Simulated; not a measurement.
# Sb2I3: one candidate structure, part 2 of 3

Aim: relax Sb2I3 from this start, A-type sesquioxide type (P-3m1, No. 164), and see where it ends.

DFT PBE, scalar-relativistic, plane waves, PAW.

**4. Relaxing cell and atoms**

input.yaml reads:

```yaml
crystal:
  lattice:
    - [5.0384926494, 0.0, 0.0]
    - [-2.5192463247, 4.3634626312, 0.0]
    - [0.0, 0.0, 9.080434958]
  atoms:
    - { symbol: Sb, position: [0.3333333333, 0.6666666667, 0.1643830985] }
    - { symbol: Sb, position: [0.6666666667, 0.3333333333, 0.8356169015] }
    - { symbol: I, position: [0.0, 0.0, 0.0] }
    - { symbol: I, position: [0.3333333333, 0.6666666667, 0.6886790145] }
    - { symbol: I, position: [0.6666666667, 0.3333333333, 0.3113209855] }
basis:
  ecutwfc: 420
kpoints:
  mp_grid: { grid: [12, 12, 4] }
hamiltonian:
  xc: pbe
scf:
  occupations: { method: gaussian, width: 0.1 }
output:
  forces: true
  stress: true
  eigenvalues: true
relax:
  adjacent_minimum: "off"
  f_tol: 0.01
  max_steps: 80
  cell: { stress_tol: 0.05 }
```

The run is started by

```sh
$ dft run input.yaml --threads 1 --pin off --max-ram 2560MiB --backend cpu --events-out ev --progress --plain --runs-dir out
```

Output:

```text
Warning: RAYON_NUM_THREADS=1 ignored (pool sized by the plan → 1); use --threads N
Engine: dft, x86_64-unknown-linux-gnu
Pseudopotentials: kind: paw
Pseudopotential: Sb, paw, valence charge 15, recommended cutoff 420 eV (normal), Sb.paw
Pseudopotential: I, paw, valence charge 17, recommended cutoff 420 eV (normal), I.paw
Functional definition: PBE
  parameter kappa = 0.804
  parameter beta = 0.06672455060314922
  exchange = pbe_x(kappa = kappa, mu = beta*pi^2/3)
  correlation = pbe_c(beta = beta)
Crystal: 5 atoms, lattice volume = 199.636 Å³
Basis set: ecut = 420 eV, 3949 PW (Γ), exchange–correlation on 72×72×128 points (8 copies of the dense FFT grid, shifted against one another)
Bands: 49, of which v1, the nominal top of the filled ones, is band 41 counted from 1 (40 counted from 0)
Symmetry: 12 space group operations
Space group: P-3m1 (ITA 164), of the structure as read, at distance tolerance 5.8e-5 Å
k-points: 69 of 576
Non-local potential: Sb, projectors of the file, l = 0: 2, l = 1: 2, l = 2: 2, l = 3: 2
Non-local potential: I, projectors of the file, l = 0: 2, l = 1: 2, l = 2: 2, l = 3: 2
PAW form: soft (Blöchl's): semilocal exchange-correlation on the pseudo side does not see the compensation charge
PAW one-centre angular grid: Sb, 590 points (default); XC on 64 Gauss nodes
PAW one-centre angular grid: I, 590 points (default); XC on 64 Gauss nodes
Initial density: superposition of atomic densities (neutral atoms: chi_scale 0, normalization atom), corrected by the library's trained network
Initial wavefunctions: pseudopotential atomic-orbital guess
Functional: x = pbe(κ = 0.804, μ = 0.2195149727645171), c = pbe(β = 0.06672455060314922)
SCF iter   1: F=—  HF=-35507.004243 eV  |F-HF|=—  |Δ(HF+E_count)|=         —  Δρ=1.97e-3  dr2=1.49e-2  ethr=1.77e-3  ⟨swp⟩=11.8  Hψ=15680  notcnv=0
preconditioner: auto → LDOS  [metal: Δε(μ)=0.014 eV  Ē_g=8.845 eV  σ=0.100 eV  W_gap=0.08  n_scr=36 (ndim 8)  ℏωp=14.6 eV  f_vac=0.141  D(μ)=3.27/eV (n_scr^D=22)  β→1.0]
SCF iter   2: F=—  HF=-35506.998656 eV  |F-HF|=—  |Δ(HF+E_count)|=   5.59e-3  Δρ=1.10e-3  dr2=2.47e-3  ethr=1.84e-5  ⟨swp⟩=2.0  Hψ=6762  notcnv=0  defer=49
SCF iter   3: F=—  HF=-35506.998112 eV  |F-HF|=—  |Δ(HF+E_count)|=   5.44e-4  Δρ=4.70e-4  dr2=6.02e-4  ethr=3.05e-6  ⟨swp⟩=2.0  Hψ=5988  notcnv=0  defer=49
SCF iter   4: F=—  HF=-35506.998009 eV  |F-HF|=—  |Δ(HF+E_count)|=   1.02e-4  Δρ=1.55e-4  dr2=5.82e-5  ethr=7.43e-7  ⟨swp⟩=2.0  Hψ=4939  notcnv=0  defer=49
SCF iter   5: F=—  HF=-35506.997997 eV  |F-HF|=—  |Δ(HF+E_count)|=   1.21e-5  Δρ=4.50e-5  dr2=7.71e-6  ethr=7.19e-8  ⟨swp⟩=2.0  Hψ=5978  notcnv=0  defer=49
SCF iter   6: F=—  HF=-35506.997997 eV  |F-HF|=—  |Δ(HF+E_count)|=   3.84e-7  Δρ=1.38e-5  dr2=3.65e-7  ethr=9.52e-9  ⟨swp⟩=2.0  Hψ=5382  notcnv=0  defer=49
SCF iter   7: F=-35506.997997 eV  HF=-35506.997997 eV  |F-HF|=8.96e-9  |Δ(HF+E_count)|=   1.10e-9  Δρ=3.27e-6  dr2=3.07e-8  ethr=1.23e-10  ⟨swp⟩=12.6  Hψ=16287  notcnv=0
SCF 1 converged in 7 iterations: F = -35506.997997 eV  dr2 = 3.07e-8
relax step   1: F+E_penalty+E_count = -35506.99799679 eV  Δ(F+E_penalty+E_count) = +0.000e0 eV  max|allowed force component| = 3.891e-2 eV/Å  Δτ_max = 0.0000 Å  P = +0.120 GPa  Ω = 199.636 Å³  (7 SCF iters, dr2 threshold 1.00e-7 eV, accepted)
Crystal: 5 atoms, lattice volume = 201.247 Å³
Initial density: handed on by an earlier stage of this run
Initial wavefunctions: those handed on with the density
iter 1 solved again at ethr=1.66e-6 eV; its pass at ethr=3.10e-3 eV (dr2=1.34e-3 eV) is discarded
SCF iter   1: F=—  HF=-35507.001967 eV  |F-HF|=—  |Δ(HF+E_count)|=         —  Δρ=7.57e-4  dr2=1.32e-3  ethr=1.66e-6  ⟨swp⟩=2.4  Hψ=20259  notcnv=0
preconditioner: auto → LDOS  [metal: Δε(μ)=0.007 eV  Ē_g=8.828 eV  σ=0.100 eV  W_gap=0.04  n_scr=36 (ndim 8)  ℏωp=14.6 eV  f_vac=0.153  D(μ)=3.19/eV (n_scr^D=22)  β→1.0]
SCF iter   2: F=—  HF=-35507.001955 eV  |F-HF|=—  |Δ(HF+E_count)|=   1.17e-5  Δρ=6.93e-4  dr2=1.03e-3  ethr=1.63e-6  ⟨swp⟩=2.0  Hψ=5860  notcnv=0
SCF iter   3: F=—  HF=-35507.001577 eV  |F-HF|=—  |Δ(HF+E_count)|=   3.78e-4  Δρ=8.09e-5  dr2=2.13e-5  ethr=1.27e-6  ⟨swp⟩=2.0  Hψ=5844  notcnv=0
SCF iter   4: F=—  HF=-35507.001578 eV  |F-HF|=—  |Δ(HF+E_count)|=   9.96e-7  Δρ=3.15e-5  dr2=3.68e-6  ethr=2.63e-8  ⟨swp⟩=2.0  Hψ=5872  notcnv=0
SCF iter   5: F=-35507.001577 eV  HF=-35507.001577 eV  |F-HF|=5.14e-9  |Δ(HF+E_count)|=   7.01e-7  Δρ=9.83e-6  dr2=2.09e-7  ethr=3.00e-10  ⟨swp⟩=7.4  Hψ=17316  notcnv=0
SCF 2 converged in 5 iterations: F = -35507.001577 eV  dr2 = 2.09e-7
relax step   2: F+E_penalty+E_count = -35507.00157694 eV  Δ(F+E_penalty+E_count) = -3.580e-3 eV  max|allowed force component| = 2.296e-2 eV/Å  Δτ_max = 0.0213 Å  P = +0.080 GPa  Ω = 201.247 Å³  energy of the carried Pulay correction = -1.972e-4 eV  (5 SCF iters, dr2 threshold 2.43e-7 eV, accepted)
Crystal: 5 atoms, lattice volume = 205.436 Å³
Basis set: ecut = 420 eV, 4045 PW (Γ), exchange–correlation on 72×72×128 points (8 copies of the dense FFT grid, shifted against one another)
iter 1 solved again at ethr=1.00e-5 eV; its pass at ethr=3.10e-3 eV (dr2=8.12e-3 eV) is discarded
SCF iter   1: F=—  HF=-35507.008138 eV  |F-HF|=—  |Δ(HF+E_count)|=         —  Δρ=1.84e-3  dr2=8.02e-3  ethr=1.00e-5  ⟨swp⟩=2.0  Hψ=20167  notcnv=0
preconditioner: auto → LDOS  [metal: Δε(μ)=0.037 eV  Ē_g=8.815 eV  σ=0.100 eV  W_gap=0.20  n_scr=36 (ndim 8)  ℏωp=14.4 eV  f_vac=0.174  D(μ)=3.14/eV (n_scr^D=22)  β→1.0]
SCF iter   2: F=—  HF=-35507.008344 eV  |F-HF|=—  |Δ(HF+E_count)|=   2.05e-4  Δρ=1.75e-3  dr2=7.01e-3  ethr=9.91e-6  ⟨swp⟩=2.1  Hψ=6036  notcnv=0
SCF iter   3: F=—  HF=-35507.005796 eV  |F-HF|=—  |Δ(HF+E_count)|=   2.55e-3  Δρ=1.81e-4  dr2=1.02e-4  ethr=8.65e-6  ⟨swp⟩=2.0  Hψ=5842  notcnv=0
SCF iter   4: F=—  HF=-35507.005807 eV  |F-HF|=—  |Δ(HF+E_count)|=   1.08e-5  Δρ=6.61e-5  dr2=1.56e-5  ethr=1.26e-7  ⟨swp⟩=2.0  Hψ=5869  notcnv=0
SCF iter   5: F=—  HF=-35507.005805 eV  |F-HF|=—  |Δ(HF+E_count)|=   2.34e-6  Δρ=2.22e-5  dr2=1.08e-6  ethr=1.93e-8  ⟨swp⟩=2.0  Hψ=5569  notcnv=0
SCF iter   6: F=-35507.005805 eV  HF=-35507.005805 eV  |F-HF|=2.21e-8  |Δ(HF+E_count)|=   2.91e-7  Δρ=5.25e-6  dr2=5.61e-8  ethr=1.62e-10  ⟨swp⟩=9.0  Hψ=15419  notcnv=0
SCF 3 converged in 6 iterations: F = -35507.005805 eV  dr2 = 5.61e-8
relax step   3: F+E_penalty+E_count = -35507.00580488 eV  Δ(F+E_penalty+E_count) = -4.228e-3 eV  max|allowed force component| = 8.412e-3 eV/Å  Δτ_max = 0.0475 Å  P = +0.029 GPa  Ω = 205.436 Å³  energy of the carried Pulay correction = -7.028e-4 eV  (6 SCF iters, dr2 threshold 1.31e-7 eV, accepted)
Crystal: 5 atoms, lattice volume = 208.390 Å³
Basis set: ecut = 420 eV, 4081 PW (Γ), exchange–correlation on 72×72×128 points (8 copies of the dense FFT grid, shifted against one another)
iter 1 solved again at ethr=5.63e-6 eV; its pass at ethr=3.10e-3 eV (dr2=4.56e-3 eV) is discarded
SCF iter   1: F=—  HF=-35507.006759 eV  |F-HF|=—  |Δ(HF+E_count)|=         —  Δρ=1.10e-3  dr2=4.63e-3  ethr=5.63e-6  ⟨swp⟩=2.0  Hψ=19592  notcnv=0
preconditioner: auto → LDOS  [metal: Δε(μ)=0.013 eV  Ē_g=8.791 eV  σ=0.100 eV  W_gap=0.07  n_scr=36 (ndim 8)  ℏωp=14.3 eV  f_vac=0.182  D(μ)=3.15/eV (n_scr^D=22)  β→1.0]
SCF iter   2: F=—  HF=-35507.006931 eV  |F-HF|=—  |Δ(HF+E_count)|=   1.72e-4  Δρ=1.25e-3  dr2=4.75e-3  ethr=5.63e-6  ⟨swp⟩=3.0  Hψ=6242  notcnv=0
SCF iter   3: F=—  HF=-35507.005500 eV  |F-HF|=—  |Δ(HF+E_count)|=   1.43e-3  Δρ=1.64e-4  dr2=5.44e-5  ethr=5.63e-6  ⟨swp⟩=2.0  Hψ=5840  notcnv=0
SCF iter   4: F=—  HF=-35507.005477 eV  |F-HF|=—  |Δ(HF+E_count)|=   2.33e-5  Δρ=3.54e-5  dr2=3.80e-6  ethr=6.72e-8  ⟨swp⟩=2.0  Hψ=5855  notcnv=0
SCF iter   5: F=—  HF=-35507.005486 eV  |F-HF|=—  |Δ(HF+E_count)|=   9.32e-6  Δρ=1.37e-5  dr2=5.68e-7  ethr=4.70e-9  ⟨swp⟩=2.0  Hψ=5169  notcnv=0
SCF iter   6: F=—  HF=-35507.005486 eV  |F-HF|=—  |Δ(HF+E_count)|=   4.52e-8  Δρ=4.06e-6  dr2=2.21e-8  ethr=7.01e-10  ⟨swp⟩=2.0  Hψ=5154  notcnv=0
SCF iter   7: F=-35507.005486 eV  HF=-35507.005486 eV  |F-HF|=3.27e-10  |Δ(HF+E_count)|=   2.03e-8  Δρ=9.94e-7  dr2=2.19e-9  ethr=8.90e-12  ⟨swp⟩=8.0  Hψ=14786  notcnv=0
SCF 4 converged in 7 iterations: F = -35507.005486 eV  dr2 = 2.19e-9
relax step   4: F+E_penalty+E_count = -35507.00548621 eV  Δ(F+E_penalty+E_count) = +3.187e-4 eV  max|allowed force component| = 5.924e-3 eV/Å  Δτ_max = 0.0325 Å  P = -0.123 GPa  Ω = 208.390 Å³  energy of the carried Pulay correction = -1.053e-3 eV  (7 SCF iters, dr2 threshold 7.21e-9 eV, accepted)
Crystal: 5 atoms, lattice volume = 208.565 Å³
Basis set: ecut = 420 eV, 4105 PW (Γ), exchange–correlation on 72×72×128 points (8 copies of the dense FFT grid, shifted against one another)
iter 1 solved again at ethr=4.49e-7 eV; its pass at ethr=3.10e-3 eV (dr2=3.64e-4 eV) is discarded
SCF iter   1: F=—  HF=-35507.006367 eV  |F-HF|=—  |Δ(HF+E_count)|=         —  Δρ=3.95e-4  dr2=3.55e-4  ethr=4.49e-7  ⟨swp⟩=3.1  Hψ=19528  notcnv=0
preconditioner: auto → LDOS  [metal: Δε(μ)=0.023 eV  Ē_g=8.799 eV  σ=0.100 eV  W_gap=0.13  n_scr=36 (ndim 8)  ℏωp=14.3 eV  f_vac=0.184  D(μ)=3.15/eV (n_scr^D=22)  β→1.0]
SCF iter   2: F=—  HF=-35507.006353 eV  |F-HF|=—  |Δ(HF+E_count)|=   1.39e-5  Δρ=3.37e-4  dr2=2.38e-4  ethr=4.38e-7  ⟨swp⟩=2.0  Hψ=5854  notcnv=0
SCF iter   3: F=—  HF=-35507.006268 eV  |F-HF|=—  |Δ(HF+E_count)|=   8.46e-5  Δρ=4.42e-5  dr2=5.36e-6  ethr=2.94e-7  ⟨swp⟩=2.0  Hψ=5844  notcnv=0
SCF iter   4: F=—  HF=-35507.006259 eV  |F-HF|=—  |Δ(HF+E_count)|=   8.58e-6  Δρ=1.45e-5  dr2=1.02e-6  ethr=6.62e-9  ⟨swp⟩=2.0  Hψ=5877  notcnv=0
SCF iter   5: F=—  HF=-35507.006259 eV  |F-HF|=—  |Δ(HF+E_count)|=   3.21e-8  Δρ=6.66e-6  dr2=1.06e-7  ethr=1.25e-9  ⟨swp⟩=2.0  Hψ=5566  notcnv=0
SCF iter   6: F=-35507.006259 eV  HF=-35507.006259 eV  |F-HF|=4.11e-9  |Δ(HF+E_count)|=   7.98e-9  Δρ=1.60e-6  dr2=4.07e-9  ethr=1.07e-10  ⟨swp⟩=7.3  Hψ=13854  notcnv=0
SCF 5 converged in 6 iterations: F = -35507.006259 eV  dr2 = 4.07e-9
relax step   5: F+E_penalty+E_count = -35507.00625941 eV  Δ(F+E_penalty+E_count) = -7.732e-4 eV  max|allowed force component| = 6.814e-3 eV/Å  Δτ_max = 0.0092 Å  P = -0.005 GPa  Ω = 208.565 Å³  energy of the carried Pulay correction = -1.074e-3 eV  (6 SCF iters, dr2 threshold 8.67e-8 eV, accepted)
Crystal: 5 atoms, lattice volume = 209.145 Å³
Basis set: ecut = 420 eV, 4083 PW (Γ), exchange–correlation on 72×72×128 points (8 copies of the dense FFT grid, shifted against one another)
iter 1 solved again at ethr=1.18e-7 eV; its pass at ethr=3.10e-3 eV (dr2=9.53e-5 eV) is discarded
SCF iter   1: F=—  HF=-35507.006327 eV  |F-HF|=—  |Δ(HF+E_count)|=         —  Δρ=1.40e-4  dr2=5.23e-5  ethr=1.18e-7  ⟨swp⟩=3.8  Hψ=19096  notcnv=0
preconditioner: auto → LDOS  [metal: Δε(μ)=0.032 eV  Ē_g=8.797 eV  σ=0.100 eV  W_gap=0.18  n_scr=36 (ndim 8)  ℏωp=14.3 eV  f_vac=0.186  D(μ)=3.17/eV (n_scr^D=22)  β→1.0]
SCF iter   2: F=—  HF=-35507.006317 eV  |F-HF|=—  |Δ(HF+E_count)|=   1.05e-5  Δρ=1.34e-4  dr2=5.53e-5  ethr=6.46e-8  ⟨swp⟩=3.0  Hψ=6051  notcnv=0
SCF iter   3: F=—  HF=-35507.006304 eV  |F-HF|=—  |Δ(HF+E_count)|=   1.27e-5  Δρ=1.77e-5  dr2=1.55e-6  ethr=6.46e-8  ⟨swp⟩=2.0  Hψ=5841  notcnv=0
SCF iter   4: F=—  HF=-35507.006308 eV  |F-HF|=—  |Δ(HF+E_count)|=   4.18e-6  Δρ=4.00e-6  dr2=4.86e-8  ethr=1.92e-9  ⟨swp⟩=2.0  Hψ=5850  notcnv=0
SCF iter   5: F=—  HF=-35507.006308 eV  |F-HF|=—  |Δ(HF+E_count)|=   4.45e-9  Δρ=1.49e-6  dr2=4.98e-9  ethr=6.00e-11  ⟨swp⟩=2.0  Hψ=6221  notcnv=0
SCF iter   6: F=—  HF=-35507.006308 eV  |F-HF|=—  |Δ(HF+E_count)|=  2.69e-10  Δρ=5.75e-7  dr2=8.27e-10  ethr=6.15e-12  ⟨swp⟩=2.0  Hψ=6193  notcnv=0
SCF iter   7: F=-35507.006308 eV  HF=-35507.006308 eV  |F-HF|=1.46e-11  |Δ(HF+E_count)|=  1.60e-10  Δρ=1.22e-7  dr2=2.73e-11  ethr=1.00e-12  ⟨swp⟩=5.8  Hψ=16087  notcnv=0
SCF 6 converged in 7 iterations: F = -35507.006308 eV  dr2 = 2.73e-11
relax step   6: F+E_penalty+E_count = -35507.00630825 eV  Δ(F+E_penalty+E_count) = -4.883e-5 eV  max|allowed force component| = 5.670e-3 eV/Å  Δτ_max = 0.0035 Å  P = -0.008 GPa  Ω = 209.145 Å³  energy of the carried Pulay correction = -1.142e-3 eV  (7 SCF iters, accepted)
Basis set: ecut = 420 eV, 4083 PW (Γ), exchange–correlation on 72×72×144 points (8 copies of the dense FFT grid, shifted against one another)
Initial wavefunctions: pseudopotential atomic-orbital guess (no wavefunctions were taken with the density)
iter 1 solved again at ethr=8.23e-7 eV; its pass at ethr=3.10e-3 eV (dr2=6.66e-4 eV) is discarded
SCF iter   1: F=—  HF=-35506.979179 eV  |F-HF|=—  |Δ(HF+E_count)|=         —  Δρ=6.81e-4  dr2=3.08e-5  ethr=8.23e-7  ⟨swp⟩=3.1  Hψ=24532  notcnv=0
preconditioner: auto → LDOS  [metal: Δε(μ)=0.032 eV  Ē_g=8.787 eV  σ=0.100 eV  W_gap=0.18  n_scr=36 (ndim 8)  ℏωp=14.3 eV  f_vac=0.187  D(μ)=3.16/eV (n_scr^D=22)  β→1.0]
SCF iter   2: F=—  HF=-35507.007250 eV  |F-HF|=—  |Δ(HF+E_count)|=   2.81e-2  Δρ=3.47e-5  dr2=8.20e-6  ethr=3.81e-8  ⟨swp⟩=3.1  Hψ=5826  notcnv=0
SCF iter   3: F=—  HF=-35507.007238 eV  |F-HF|=—  |Δ(HF+E_count)|=   1.19e-5  Δρ=2.18e-5  dr2=1.04e-6  ethr=1.01e-8  ⟨swp⟩=2.0  Hψ=4293  notcnv=0
SCF iter   4: F=—  HF=-35507.007271 eV  |F-HF|=—  |Δ(HF+E_count)|=   3.31e-5  Δρ=4.37e-6  dr2=4.74e-8  ethr=1.28e-9  ⟨swp⟩=2.5  Hψ=4660  notcnv=0
SCF iter   5: F=—  HF=-35507.007271 eV  |F-HF|=—  |Δ(HF+E_count)|=   1.28e-8  Δρ=1.63e-6  dr2=6.33e-9  ethr=5.85e-11  ⟨swp⟩=2.0  Hψ=5854  notcnv=0
SCF iter   6: F=—  HF=-35507.007271 eV  |F-HF|=—  |Δ(HF+E_count)|=   4.01e-9  Δρ=3.16e-7  dr2=2.00e-10  ethr=7.82e-12  ⟨swp⟩=2.0  Hψ=5846  notcnv=0
SCF iter   7: F=-35507.007271 eV  HF=-35507.007271 eV  |F-HF|=2.18e-11  |Δ(HF+E_count)|=  5.82e-10  Δρ=9.54e-8  dr2=2.77e-11  ethr=1.00e-12  ⟨swp⟩=8.4  Hψ=14971  notcnv=0
SCF 7 converged in 7 iterations: F = -35507.007271 eV  dr2 = 2.77e-11
relax step   7: F+E_penalty+E_count = -35507.00727083 eV  Δ(F+E_penalty+E_count) = -9.626e-4 eV  max|allowed force component| = 5.670e-3 eV/Å  Δτ_max = 0.0000 Å  P = -0.010 GPa  Ω = 209.145 Å³  stress off target by 1.18e-2 GPa  SCF on the basis re-selected at this cell (its energy is not comparable with the rows above)  (7 SCF iters)
basis re-selected at this cell: Δ(F+E_penalty+E_count) = -9.626e-4 eV, ΔP = -0.002 GPa vs the last step (what re-selecting the basis moved, of the pressure what is left beyond the Pulay correction that the steps carried, after the strain that the cell walked since its last selection, with what the two solves' SCF thresholds leave and, on support functions, any second-order correction that the steps lacked; it is no measure of the basis error at this ecutwfc). The dense FFT grid was sized anew with the basis: this SCF ran on 36×36×72 points, the steps before it on 36×36×64, so part of this shift can come from that change (see relax.cell in the input reference). This SCF's stress stands 1.18e-2 GPa from its target on what of the cell is left free (relax.cell.stress_tol is 5.00e-2 GPa) and its largest allowed force component is 5.67e-3 eV/Å (relax.f_tol is 1.00e-2 eV/Å): within both
SCF converged after 7 iterations
Free energy (F): -35507.007271 eV
Harris-Foulkes:  -35507.007271 eV  (|F-HF|=2.18e-11)
Internal energy: -35506.991445 eV  (E = F + TS)
E sigma→0 (E₀):  -35506.999358 eV
Entropy (-TS):   -0.015826 eV (-3.165 meV/atom)
Fermi energy:    6.427302 eV
--- Per-component energies (eV) ---
  E_band       = -1636.793012
  E_kinetic    = 975.531144
  E_local      = -11264.478425  (includes V_loc(G=0)·N_el)
  E_nonlocal   = 446.022273
  E_hartree    = 5502.889589
  E_xc         = -658.837955
  E_vxc        = -574.899749  (∫ρ·V_xc dr)
  E_paw        = -23591.631632  (= ΣΔE_a)
  E_vpaw       = -2224.747572  (= ΣTr[D̂ρ^β])
  E_aug_tail   = -0.000036  (compensation charges beyond the density's cutoff)
  E_ewald      = -6916.486402
  E_smearing   = -0.015826  (= −TS)
  E_closure    = 0.000000  (closes the sum)
  Σ components = -35507.007271   (vs F -35507.007271, Δ=0.00e0)
--- Forces (eV/Å), atoms counted from 1 ---
  atom   1  Sb     0.00000000    -0.00000000     0.00404429
  atom   2  Sb    -0.00000000     0.00000000    -0.00404429
  atom   3  I      0.00000000    -0.00000000     0.00000000
  atom   4  I      0.00000000    -0.00000000     0.00567038
  atom   5  I     -0.00000000     0.00000000    -0.00567038
  max |Σ_I F_I| component: 9.25e-18 eV/Å
--- Stress (GPa, compression-positive) ---
       -0.008711      -0.000000      -0.000000
       -0.000000      -0.008711      -0.000000
       -0.000000      -0.000000      -0.011848
  P = ⅓ Tr σ = -0.0098 GPa (-0.098 kbar)
--- Band table (eV; the first three rows and the last of 69) ---
  k-point 0: bands = ["-40.0406", "-40.0406", "-39.9807", "-39.9807", "-39.9601", "-39.2623", "-39.2623", "-39.2623", "-39.2623", "-39.2014", "-39.2014", "-39.2014", "-39.2014", "-39.1799", "-39.1799", "-23.3790", "-23.3790", "-23.3788", "-23.3788", "-23.3051", "-23.3051", "-23.3023", "-23.3023", "-23.2811", "-23.2800", "-8.0542", "-6.9559", "-6.7540", "-2.4556", "-2.0858", "2.1435", "2.1435", "2.9175", "2.9175", "3.1834", "3.1834", "3.1946", "3.5093", "4.2010", "4.8244", "5.5443", "5.5443", "6.4069", "7.3687", "7.3687", "10.4776", "10.4776", "10.7665", "11.9118"]
  k-point 1: bands = ["-40.0406", "-40.0406", "-39.9807", "-39.9807", "-39.9602", "-39.2623", "-39.2623", "-39.2623", "-39.2623", "-39.2014", "-39.2014", "-39.2014", "-39.2014", "-39.1800", "-39.1800", "-23.3790", "-23.3790", "-23.3788", "-23.3788", "-23.3051", "-23.3051", "-23.3023", "-23.3023", "-23.2811", "-23.2800", "-8.0512", "-6.9882", "-6.7232", "-2.4600", "-2.0824", "2.1433", "2.1433", "2.9404", "2.9404", "3.0776", "3.1558", "3.1558", "3.6748", "4.1958", "4.7892", "5.5471", "5.5471", "6.3722", "7.3802", "7.3802", "10.5355", "10.5355", "11.0076", "11.9621"]
  k-point 2: bands = ["-40.0406", "-40.0406", "-39.9807", "-39.9807", "-39.9602", "-39.2623", "-39.2623", "-39.2623", "-39.2623", "-39.2014", "-39.2014", "-39.2014", "-39.2014", "-39.1800", "-39.1799", "-23.3790", "-23.3790", "-23.3788", "-23.3788", "-23.3051", "-23.3051", "-23.3023", "-23.3023", "-23.2811", "-23.2800", "-8.0481", "-7.0144", "-6.6986", "-2.4644", "-2.0791", "2.1431", "2.1431", "2.9711", "2.9711", "3.0036", "3.1205", "3.1205", "3.8103", "4.1762", "4.7583", "5.5498", "5.5498", "6.3331", "7.3920", "7.3920", "10.5989", "10.5989", "11.4680", "12.0563"]
  k-point 68: bands = ["-40.0405", "-40.0405", "-39.9807", "-39.9807", "-39.9601", "-39.2623", "-39.2623", "-39.2623", "-39.2623", "-39.2014", "-39.2014", "-39.2014", "-39.2014", "-39.1799", "-39.1799", "-23.3793", "-23.3786", "-23.3786", "-23.3779", "-23.3062", "-23.3040", "-23.3040", "-23.3018", "-23.2801", "-23.2801", "-7.5145", "-6.6953", "-6.6953", "-3.3161", "-3.3161", "1.0996", "1.4289", "1.4289", "2.2956", "3.2107", "3.2107", "3.6948", "4.1440", "4.1440", "6.8596", "6.8596", "7.0470", "7.9443", "7.9443", "8.3074", "10.9574", "11.4476", "11.4476", "11.6103"]
--- Relaxed structure (6 steps of the walk, 6 accepted, 1 SCFs on fresh bases) ---
  F+E_penalty+E_count = -35507.00727083 eV   max|allowed force component| = 5.670e-3 eV/Å   (the final SCF, on the basis selected at the relaxed cell)
  cell:  # Å, volume = 209.1451 Å³
    - [5.02071452961463, 7.08408313362055e-33, 3.328892558201656e-17]
    - [-2.510357264807315, 4.348066327795908, -1.664446279100828e-17]
    - [5.999372125785841e-17, 1.9000922305437406e-32, 9.580453734787929]
  atoms:
    - { symbol: Sb, position: [0.33333333333333337, 0.6666666666666667, 0.15495115246384406] }
    - { symbol: Sb, position: [0.6666666666666667, 0.33333333333333337, 0.845048847536156] }
    - { symbol: I, position: [-5.440944316001054e-35, 8.827530368312419e-35, 9.551984480922302e-21] }
    - { symbol: I, position: [0.33333333333333337, 0.6666666666666667, 0.6998425401917953] }
    - { symbol: I, position: [0.6666666666666667, 0.33333333333333337, 0.3001574598082046] }
```

It took 3.5 min on 1 thread of Intel Xeon 6975P-C (Granite Rapids), shared host; peak memory 0.81 GiB.

Step by step:

```csv
step,energy from step 1 (eV/cell),largest force component (eV/Å),pressure (GPa),volume (Å³)
1,0.0000,0.0389,0.12,199.64
2,-0.0036,0.0230,0.08,201.25
3,-0.0078,0.0084,0.03,205.44
4,-0.0075,0.0059,-0.12,208.39
5,-0.0083,0.0068,0.00,208.57
6,-0.0083,0.0057,-0.01,209.15
7,-0.0093,0.0057,-0.01,209.15
```

Step 1 is the start. Step 7 repeats the geometry before it on a plane-wave basis chosen anew for that cell, so its energy need not be comparable with the rows above.

|  | before | after | change |
| --- | --- | --- | --- |
| a (Å) | 5.038 | 5.021 | -0.4 % |
| b (Å) | 5.038 | 5.021 | -0.4 % |
| c (Å) | 9.080 | 9.580 | +5.5 % |
| volume (Å³/atom) | 39.93 | 41.83 | +4.8 % |
| shortest distance (Å) | 3.200 | 3.215 | +0.5 % |
| space group (0.01 Å) | P-3m1 | P-3m1 | same |

Forces and stress were held to the start's 12 operations: a distortion of lower symmetry was not tested.

[end of part 2 of 3]
